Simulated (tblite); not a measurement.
# C3H10AsBS: the cost of one run

Computed with tblite 0.8.0 and PySCF 2.14.0, with density-fitted response routines of our own, on a single molecule in the gas phase. Atoms count from 0, in the outputs and in this text.

**1. The molecule as given**

16 atoms, charge 0, multiplicity 1; geometry from: force field or distance geometry start.

Bonds of the start (Å): C0–S1 1.83, S1–C2 1.82, C2–B3 1.59, B3–As4 2.04, As4–C5 1.98, C5–C2 1.54, C0–H6 1.10, C0–H7 1.12, C0–H8 1.11, C2–H9 1.11, B3–H10 1.20, B3–H11 1.20, As4–H12 1.56, As4–H13 1.55, C5–H14 1.11, C5–H15 1.12.

**2. Optimising the geometry with GFN2-xTB**

The job: settings as JSON, then the geometry in Å.

```
{"job": {"kind": "relax", "xc": "GFN2-xTB", "basis": "xTB"}, "charge": 0, "multiplicity": 1}
C      2.678800     0.086900    -0.069300
S      1.352300    -1.156700    -0.244500
C      0.041700    -0.093400     0.436300
B     -1.329900    -0.882200     0.611600
As    -2.385600     0.250500    -0.718800
C     -0.514500     0.888800    -0.607300
H      3.625100    -0.333300    -0.443800
H      2.801100     0.376500     1.001900
H      2.427500     0.986800    -0.666800
H      0.326100     0.416000     1.380700
H     -1.252400    -2.035300     0.287200
H     -1.746500    -0.789000     1.736000
H     -2.406700    -1.108600    -1.484100
H     -3.135500     0.654700     0.579700
H     -0.011200     0.810800    -1.590200
H     -0.478000     1.936700    -0.220000
```

Launch:

```
$ OMP_NUM_THREADS=1 python probes_run.py task.json out
```

The driver reads the jobs from task.json and runs them one after another.

**Question.** How long does this first job take on 1 thread of Arm Neoverse N1, shared host?

About 2 s.
